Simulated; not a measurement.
# MgCd2O3: what a guessed cell relaxes into, part 3 of 3

The task: take a trial cell of MgCd2O3 to zero force and stress.

DFT PBE, scalar-relativistic, plane waves, PAW. The steps go on from the part before.

## Step 5: Full relaxation

The end of the coarse run is made exact in the group found at a tolerance of 0.06 Å and reduced to its primitive cell.

input.yaml reads:

```yaml
crystal:
  lattice:
    - [-1.6425940016, 1.6425940016, 6.9236356111]
    - [1.6425940016, -1.6425940016, 6.9236356111]
    - [1.6425940016, 1.6425940016, -6.9236356111]
  atoms:
    - { symbol: Mg, position: [0.0, 0.0, 0.0] }
    - { symbol: Cd, position: [0.6653953842, 0.6653953842, 0.0] }
    - { symbol: Cd, position: [0.3346046158, 0.3346046158, 0.0] }
    - { symbol: O, position: [0.1561902052, 0.1561902052, 0.0] }
    - { symbol: O, position: [0.8438097948, 0.8438097948, 0.0] }
    - { symbol: O, position: [0.5, 0.5, 0.0] }
basis:
  ecutwfc: 420
kpoints:
  mp_grid: { grid: [16, 16, 16] }
hamiltonian:
  xc: pbe
scf:
  occupations: { method: gaussian, width: 0.01 }
output:
  forces: true
  stress: true
  eigenvalues: true
  write_density: true
  write_potential: true
  elf: true
  volumetric_format: npy
relax:
  adjacent_minimum: "off"
  f_tol: 0.01
  max_steps: 80
  cell: { stress_tol: 0.05 }
```

Launch:

```console
dft run input.yaml --threads 1 --pin off --max-ram 2560MiB --backend cpu --events-out ev --progress --plain --runs-dir out
```

The program printed:

```text
Warning: RAYON_NUM_THREADS=1 ignored (pool sized by the plan → 1); use --threads N
basis.fft_grid_basis auto: the FFT boxes are laid along the combinations [[1, -1, 0], [0, 1, 0], [1, 0, 1]] of the cell's own vectors, 4.646, 7.303 and 3.285 Å long. The dense box has 32×50×24 points. Along the cell's own vectors, as sized, it would have 50×50×50, 3.26 times as many. Of the 16 symmetry operations that the crystal satisfies within crystal.symmetry.tolerance (time reversal apart; of a slab, those that keep its plane) the dense box along the cell's own vectors carries 16, and the one as laid loses 14 of those. basis.fft_grid_basis: typed keeps the cell's own vectors: state it where this run's energies or levels are differenced outside the engine with another run's, or held beside a run that keeps those vectors. Those combinations have planes normal to reciprocal vector 3, as the cell's own vectors have. Each planar average written beside output.write_density, output.write_potential has a row for each plane of the box: 24. The volumetric files lie along those combinations, not along the cell's own vectors: a cube or XSF file states them, and fields.json those of NumPy files.
Engine: dft, x86_64-unknown-linux-gnu
Pseudopotentials: kind: paw
Pseudopotential: Mg, paw, valence charge 10, recommended cutoff 420 eV (normal), Mg.paw
Pseudopotential: Cd, paw, valence charge 20, recommended cutoff 420 eV (normal), Cd.paw
Pseudopotential: O, paw, valence charge 6, recommended cutoff 420 eV (normal), O.paw
Functional definition: PBE
  parameter kappa = 0.804
  parameter beta = 0.06672455060314922
  exchange = pbe_x(kappa = kappa, mu = beta*pi^2/3)
  correlation = pbe_c(beta = beta)
Crystal: 6 atoms, lattice volume = 74.723 Å³
Basis set: ecut = 420 eV, 1491 PW (Γ), FFT grids on a1−a2, a2, a1+a3, exchange–correlation on 64×100×48 points (8 copies of the dense FFT grid, shifted against one another)
Bands: 41, of which v1, the nominal top of the filled ones, is band 34 counted from 1 (33 counted from 0)
Symmetry: 16 space group operations
Space group: I4/mmm (ITA 139), of the structure as read, at distance tolerance 4.2e-5 Å
k-points: 349 of 4096
Non-local potential: Mg, projectors of the file, l = 0: 3, l = 1: 2, l = 2: 1
Non-local potential: Cd, projectors of the file, l = 0: 3, l = 1: 2, l = 2: 2, l = 3: 1
Non-local potential: O, projectors of the file, l = 0: 2, l = 1: 2, l = 2: 1
PAW form: soft (Blöchl's): semilocal exchange-correlation on the pseudo side does not see the compensation charge
PAW one-centre angular grid: Mg, 110 points (default); XC on 64 Gauss nodes
PAW one-centre angular grid: Cd, 590 points (default); XC on 64 Gauss nodes
PAW one-centre angular grid: O, 110 points (default); XC on 64 Gauss nodes
Initial density: superposition of atomic densities (neutral atoms: chi_scale 0, normalization atom), corrected by the library's trained network
Initial wavefunctions: pseudopotential atomic-orbital guess
Functional: x = pbe(κ = 0.804, μ = 0.2195149727645171), c = pbe(β = 0.06672455060314922)
SCF iter   1: F=—  HF=-20136.510786 eV  |F-HF|=—  |Δ(HF+E_count)|=         —  Δρ=1.98e-3  dr2=1.25e-2  ethr=1.77e-3  ⟨swp⟩=5.9  Hψ=50626  notcnv=0
preconditioner: auto → Resta (q_TF=auto, 2.686 Å⁻¹)  ε∞=5.3  [insulator: Δε(μ)=0.277 eV  Ē_g=13.706 eV  σ=0.010 eV  W_gap=1.00  n_scr=20 (ndim 8)  ℏωp=28.5 eV  f_vac=0.000  D(μ)=0.00/eV (n_scr^D=0)  ε∞_Penn≈5.3]
SCF iter   2: F=—  HF=-20136.510160 eV  |F-HF|=—  |Δ(HF+E_count)|=   6.26e-4  Δρ=9.91e-4  dr2=4.28e-3  ethr=1.84e-5  ⟨swp⟩=2.1  Hψ=26184  notcnv=0  defer=743
SCF iter   3: F=—  HF=-20136.509209 eV  |F-HF|=—  |Δ(HF+E_count)|=   9.51e-4  Δρ=3.56e-4  dr2=2.19e-4  ethr=6.29e-6  ⟨swp⟩=2.1  Hψ=21860  notcnv=0  defer=743
SCF iter   4: F=—  HF=-20136.509147 eV  |F-HF|=—  |Δ(HF+E_count)|=   6.13e-5  Δρ=1.59e-4  dr2=2.90e-5  ethr=3.22e-7  ⟨swp⟩=2.0  Hψ=21110  notcnv=0  defer=743
SCF iter   5: F=—  HF=-20136.509231 eV  |F-HF|=—  |Δ(HF+E_count)|=   8.33e-5  Δρ=5.33e-5  dr2=2.91e-6  ethr=4.27e-8  ⟨swp⟩=2.0  Hψ=21648  notcnv=0  defer=743
SCF iter   6: F=—  HF=-20136.509230 eV  |F-HF|=—  |Δ(HF+E_count)|=   3.84e-7  Δρ=2.32e-5  dr2=3.44e-7  ethr=4.27e-9  ⟨swp⟩=2.9  Hψ=23767  notcnv=0  defer=743
SCF iter   7: F=-20136.509230 eV  HF=-20136.509230 eV  |F-HF|=7.82e-10  |Δ(HF+E_count)|=   6.38e-8  Δρ=5.44e-6  dr2=2.55e-8  ethr=1.47e-10  ⟨swp⟩=11.9  Hψ=91930  notcnv=0
SCF 1 converged in 7 iterations: F = -20136.509230 eV  dr2 = 2.55e-8
relax step   1: F+E_penalty+E_count = -20136.50923023 eV  Δ(F+E_penalty+E_count) = +0.000e0 eV  max|allowed force component| = 6.722e-3 eV/Å  Δτ_max = 0.0000 Å  P = +0.025 GPa  Ω = 74.723 Å³  (7 SCF iters, dr2 threshold 1.00e-7 eV, accepted)
Initial density: handed on by an earlier stage of this run
Initial wavefunctions: pseudopotential atomic-orbital guess (no wavefunctions were taken with the density)
iter 1 solved again at ethr=3.91e-8 eV; its pass at ethr=3.10e-3 eV (dr2=2.66e-5 eV) is discarded
SCF iter   1: F=—  HF=-20136.509137 eV  |F-HF|=—  |Δ(HF+E_count)|=         —  Δρ=1.18e-5  dr2=7.91e-8  ethr=3.91e-8  ⟨swp⟩=3.4  Hψ=90247  notcnv=0
preconditioner: auto → Resta (q_TF=auto, 2.686 Å⁻¹)  ε∞=5.3  [insulator: Δε(μ)=0.300 eV  Ē_g=13.687 eV  σ=0.010 eV  W_gap=1.00  n_scr=20 (ndim 8)  ℏωp=28.5 eV  f_vac=0.000  D(μ)=0.00/eV (n_scr^D=0)  ε∞_Penn≈5.3]
SCF iter   2: F=—  HF=-20136.509230 eV  |F-HF|=—  |Δ(HF+E_count)|=   9.36e-5  Δρ=5.89e-6  dr2=1.95e-8  ethr=1.16e-10  ⟨swp⟩=3.0  Hψ=33567  notcnv=0
SCF iter   3: F=—  HF=-20136.509230 eV  |F-HF|=—  |Δ(HF+E_count)|=   1.64e-9  Δρ=3.52e-6  dr2=8.48e-9  ethr=2.87e-11  ⟨swp⟩=1.0  Hψ=14309  notcnv=0
SCF iter   4: F=—  HF=-20136.509230 eV  |F-HF|=—  |Δ(HF+E_count)|=   2.52e-9  Δρ=7.84e-7  dr2=5.53e-10  ethr=1.25e-11  ⟨swp⟩=2.1  Hψ=22228  notcnv=0
iter 5 did not close the SCF: its close was put off for the readings that it lacked (scf_convergence_deferred on its scf_iter line)
SCF iter   5: F=-20136.509230 eV  HF=-20136.509230 eV  |F-HF|=1.46e-11  |Δ(HF+E_count)|=  1.09e-11  Δρ=3.26e-7  dr2=4.06e-11  ethr=1.00e-12  ⟨swp⟩=2.5  Hψ=22525  notcnv=0
SCF iter   6: F=-20136.509230 eV  HF=-20136.509230 eV  |F-HF|=3.64e-12  |Δ(HF+E_count)|=  1.82e-11  Δρ=1.29e-7  dr2=5.20e-12  ethr=1.00e-12  ⟨swp⟩=4.0  Hψ=61309  notcnv=0
SCF 2 converged in 6 iterations: F = -20136.509230 eV  dr2 = 5.20e-12
relax step   2: F+E_penalty+E_count = -20136.50923023 eV  Δ(F+E_penalty+E_count) = -7.138e-9 eV  max|allowed force component| = 6.936e-3 eV/Å  Δτ_max = 0.0000 Å  P = +0.025 GPa  Ω = 74.723 Å³  stress off target by 3.89e-2 GPa  SCF on the basis re-selected at this cell (its energy is not comparable with the rows above)  (6 SCF iters)
basis re-selected at this cell: Δ(F+E_penalty+E_count) = -7.138e-9 eV, ΔP = +0.000 GPa vs the last step (what re-selecting the basis moved, of the pressure what is left beyond the Pulay correction that the steps carried, after the strain that the cell walked since its last selection, with what the two solves' SCF thresholds leave and, on support functions, any second-order correction that the steps lacked; it is no measure of the basis error at this ecutwfc). This SCF's stress stands 3.89e-2 GPa from its target on what of the cell is left free (relax.cell.stress_tol is 5.00e-2 GPa) and its largest allowed force component is 6.94e-3 eV/Å (relax.f_tol is 1.00e-2 eV/Å): within both
SCF converged after 6 iterations
Free energy (F): -20136.509230 eV
Harris-Foulkes:  -20136.509230 eV  (|F-HF|=3.64e-12)
Internal energy: -20136.509230 eV  (E = F + TS)
E sigma→0 (E₀):  -20136.509230 eV
Fermi energy:    10.968548 eV
--- Per-component energies (eV) ---
  E_band       = -1064.317229
  E_kinetic    = 1611.482459
  E_local      = -8204.364154  (includes V_loc(G=0)·N_el)
  E_nonlocal   = 310.439425
  E_hartree    = 3601.928872
  E_xc         = -604.440634
  E_vxc        = -764.073173  (∫ρ·V_xc dr)
  E_paw        = -8936.765004  (= ΣΔE_a)
  E_vpaw       = -1221.666690  (= ΣTr[D̂ρ^β])
  E_aug_tail   = 0.007217  (compensation charges beyond the density's cutoff)
  E_ewald      = -7914.797412
  E_smearing   = -0.000000  (= −TS)
  E_closure    = 0.000000  (closes the sum)
  Σ components = -20136.509230   (vs F -20136.509230, Δ=0.00e0)
--- Forces (eV/Å), atoms counted from 1 ---
  atom   1  Mg    -0.00000000     0.00000000     0.00000000
  atom   2  Cd    -0.00000000    -0.00000000     0.00693559
  atom   3  Cd     0.00000000     0.00000000    -0.00693559
  atom   4  O     -0.00000000    -0.00000000    -0.00204298
  atom   5  O      0.00000000     0.00000000     0.00204298
  atom   6  O      0.00000000    -0.00000000    -0.00000000
  max |Σ_I F_I| component: 1.73e-18 eV/Å
--- Stress (GPa, compression-positive) ---
        0.038887       0.000000       0.000000
        0.000000       0.038887       0.000000
       -0.000000      -0.000000      -0.003515
  P = ⅓ Tr σ = 0.0248 GPa (0.248 kbar)
--- Band table (eV; the first three rows and the last of 349) ---
  k-point 0: bands = ["-89.5661", "-89.5653", "-63.0125", "-50.6749", "-50.6662", "-50.6606", "-50.6606", "-50.6570", "-50.6570", "-29.7697", "-29.7697", "-29.7538", "-6.4776", "-6.0781", "-5.4279", "3.7374", "3.9390", "3.9740", "4.2916", "4.2916", "4.4816", "4.5126", "4.5648", "4.5648", "4.6481", "6.8046", "8.0683", "8.7912", "8.7912", "9.0502", "9.0502", "9.6161", "9.9273", "9.9273", "11.1181", "15.3273", "16.4913", "19.9829", "20.1516", "21.5214", "22.7949"]
  k-point 1: bands = ["-89.5660", "-89.5653", "-63.0124", "-50.6747", "-50.6665", "-50.6610", "-50.6606", "-50.6574", "-50.6573", "-29.7702", "-29.7701", "-29.7538", "-6.4404", "-6.0535", "-5.4152", "3.7531", "3.9135", "3.9840", "4.2792", "4.2990", "4.3557", "4.4076", "4.5622", "4.5684", "4.6169", "6.8800", "7.7655", "8.7621", "9.0110", "9.0695", "9.2025", "9.6112", "9.6367", "9.8822", "11.6537", "15.4915", "16.5890", "20.0327", "20.1792", "21.2563", "22.0142"]
  k-point 2: bands = ["-89.5659", "-89.5652", "-63.0123", "-50.6743", "-50.6672", "-50.6620", "-50.6608", "-50.6588", "-50.6582", "-29.7715", "-29.7713", "-29.7535", "-6.3381", "-5.9890", "-5.3809", "3.8024", "3.8686", "4.0160", "4.0820", "4.1701", "4.2266", "4.2452", "4.5107", "4.5558", "4.6571", "7.0587", "7.4862", "8.6656", "8.8846", "8.8851", "9.4312", "9.4595", "9.7662", "9.9562", "12.6431", "15.9776", "16.8545", "20.1659", "20.2486", "20.5697", "21.0372"]
  k-point 348: bands = ["-89.5661", "-89.5653", "-63.0125", "-50.6749", "-50.6662", "-50.6606", "-50.6606", "-50.6570", "-50.6570", "-29.7697", "-29.7697", "-29.7538", "-6.3179", "-6.2438", "-5.4391", "3.7345", "3.9771", "4.0227", "4.2506", "4.2506", "4.5131", "4.6178", "4.6178", "4.6476", "4.6556", "6.5726", "8.3885", "8.5624", "8.6233", "8.6233", "9.2003", "9.2003", "9.9413", "9.9413", "13.1201", "13.5180", "16.4693", "19.9035", "20.1388", "23.2909", "24.3060"]
--- Relaxed structure (1 steps of the walk, 1 accepted, 1 SCFs on fresh bases) ---
  F+E_penalty+E_count = -20136.50923023 eV   max|allowed force component| = 6.936e-3 eV/Å   (the final SCF, on the basis selected at the relaxed cell)
  cell:  # Å, volume = 74.7231 Å³
    - [-1.6425940016, 1.6425940016, 6.9236356111]
    - [1.6425940016, -1.6425940016, 6.9236356111]
    - [1.6425940016, 1.6425940016, -6.9236356111]
  atoms:
    - { symbol: Mg, position: [0.0, 0.0, 0.0] }
    - { symbol: Cd, position: [0.6653953842, 0.6653953842, 0.0] }
    - { symbol: Cd, position: [0.33460461580000006, 0.33460461580000006, 0.0] }
    - { symbol: O, position: [0.1561902052, 0.1561902052, 0.0] }
    - { symbol: O, position: [0.8438097948000001, 0.8438097948000001, 0.0] }
    - { symbol: O, position: [0.5, 0.5, 0.0] }
```

It took 2.7 min on 1 thread of Intel Xeon at 2.70GHz, shared host; peak memory 0.96 GiB.

The steps of the relaxation:

| step | E - E(step 1) (eV/cell) | largest force component (eV/Å) | pressure (GPa) | volume (Å³) |
| --- | --- | --- | --- | --- |
| 1 | 0.0000 | 0.0067 | 0.02 | 74.72 |
| 2 | 0.0000 | 0.0069 | 0.02 | 74.72 |

Step 1 is the start. Step 2 repeats the geometry before it on a plane-wave basis chosen anew for that cell, so its energy need not be comparable with the rows above.

Lengths and angles in the start's conventional setting:

|  | before | after | change |
| --- | --- | --- | --- |
| a (Å) | 3.285 | 3.285 | 0.0 % |
| b (Å) | 3.285 | 3.285 | 0.0 % |
| c (Å) | 13.847 | 13.847 | 0.0 % |
| volume (Å³/atom) | 12.45 | 12.45 | 0.0 % |
| shortest distance (Å) | 2.163 | 2.163 | 0.0 % |
| space group (0.01 Å) | I4/mmm | I4/mmm | same |

The run keeps the 16 symmetry operations of the start, so it could not have lowered the symmetry.

The maps below are laid out on this run's own conventional cell (a, b, c = 3.285, 3.285, 13.847 Å).

Density in a lattice plane of the grid's cell (edges 3.29 and 13.85 Å, at 0.000 of the third edge), which holds Mg and Cd and O.

Ten even steps from ' ' (0.05 e/Å³) to '@' (31.44 e/Å³):
```
            
            
::          
            
            
--          
**::      ::
            
            
::          
            
            
**::      ::
--          
            
            
::          
            
            
@@..      ..
```
Columns run along the first of these edges and rows up along the second, over one cell in 6 and 20 even steps from the bottom left corner. Atoms in the plane (fractional): Mg at (0.00, 0.00), Cd at (0.00, 0.67), Cd at (0.00, 0.33), O at (0.00, 0.16), O at (0.00, 0.84), O at (0.00, 0.50).

ELF in the same plane.

Values, 12 rows by 6 columns:
```
0.53 0.40 0.09 0.04 0.09 0.40
0.36 0.80 0.34 0.07 0.34 0.80
0.09 0.09 0.06 0.04 0.06 0.09
0.92 0.56 0.17 0.07 0.17 0.56
0.10 0.10 0.07 0.04 0.07 0.10
0.22 0.80 0.53 0.08 0.53 0.80
0.10 0.10 0.07 0.04 0.07 0.10
0.92 0.56 0.17 0.07 0.17 0.56
0.09 0.09 0.06 0.04 0.06 0.09
0.36 0.80 0.34 0.07 0.34 0.80
0.53 0.40 0.09 0.04 0.09 0.40
0.19 0.37 0.03 0.07 0.03 0.37
```
Columns run along the first of these edges and rows up along the second, over one cell in 6 and 12 even steps from the bottom left corner. Atoms in the plane (fractional): Mg at (0.00, 0.00), Cd at (0.00, 0.67), Cd at (0.00, 0.33), O at (0.00, 0.16), O at (0.00, 0.84), O at (0.00, 0.50).

Both are smooth fields of the valence electrons: close to the nuclei they are not physical.

Maxima of ELF outside the ion cores: 0.84 in the shell around O, 0.6 Å from O.

## Step 6: Changing settings: preconditioner ldos

input.yaml, as its differences from that of step 5:

```diff
@@ -20,14 +20,6 @@
   occupations: { method: gaussian, width: 0.01 }
+  mixing: { preconditioner: ldos }
 output:
   forces: true
+  eigenvalues: true
   stress: true
-  eigenvalues: true
-  write_density: true
-  write_potential: true
-  elf: true
-  volumetric_format: npy
-relax:
-  adjacent_minimum: "off"
-  f_tol: 0.01
-  max_steps: 80
-  cell: { stress_tol: 0.05 }
```

Launch:

```console
dft run input.yaml --threads 1 --pin off --max-ram 2560MiB --backend cpu --events-out ev --progress --plain --runs-dir out
```

The program printed, cut to the lines that bear on the results:

```text
Warning: RAYON_NUM_THREADS=1 ignored (pool sized by the plan → 1); use --threads N
[...]
Pseudopotentials: kind: paw
Pseudopotential: Mg, paw, valence charge 10, recommended cutoff 420 eV (normal), Mg.paw
Pseudopotential: Cd, paw, valence charge 20, recommended cutoff 420 eV (normal), Cd.paw
Pseudopotential: O, paw, valence charge 6, recommended cutoff 420 eV (normal), O.paw
Functional definition: PBE
[...]
Crystal: 6 atoms, lattice volume = 74.723 Å³
[...]
  atom   3  Cd     0.00000000    -0.00000000    -0.00681200
  atom   4  O      0.00000000    -0.00000000    -0.00201411
  atom   5  O      0.00000000     0.00000000     0.00201411
  atom   6  O      0.00000000     0.00000000     0.00000000
[...]
--- Stress (GPa, compression-positive) ---
        0.038865       0.000000       0.000000
        0.000000       0.038865       0.000000
        0.000000       0.000000      -0.003706
  P = ⅓ Tr σ = 0.0247 GPa (0.247 kbar)
--- Band table (eV; the first three rows and the last of 349) ---
[...]
```

Wall time 55 s (1 thread of Intel Xeon at 2.70GHz, shared host); peak memory 0.89 GiB.

| run | ending | energy change | pressure (GPa) | gap (eV) | force (eV/Å) | cycles | time |
| --- | --- | --- | --- | --- | --- | --- | --- |
| step 5 | converged | 0 | 0.0 | 0.30 | 0.01 | - | 2.7 min |
| variant | converged | 0.0 meV/atom | 0.0 | 0.30 | 0.01 | 6 | 55 s |

The changed mixing doesn't alter the result here (within 0.5 meV/atom).

## Step 7: Results

This closing draws on all 3 parts. Changes of volume or cell count from the first structure of part 1.

| quantity | value |
| --- | --- |
| symmetry at the end (tolerance 0.02 Å) | space group I4/mmm (No. 139) |
| conventional cell | a = 3.285 Å, b = 3.285 Å, c = 13.847 Å, α = 90.00°, β = 90.00°, γ = 90.00° |
| volume | 12.45 Å³/atom |
| energy over the elements (uncorrected; H, N, O, F and Cl as molecules) | -1.48 eV/atom |
| gap on the mesh | 0.30 eV |

What this shows: The space group I4/mmm (No. 139) is kept, and the volume per atom shrinks by 18.9 % from the first guess. A negative formation energy is needed for stability but isn't enough; other structures and compounds were not set against it here. No finished test with a distortion of lower symmetry is shown, so the end may be a saddle point. Other magnetic orders were not searched.
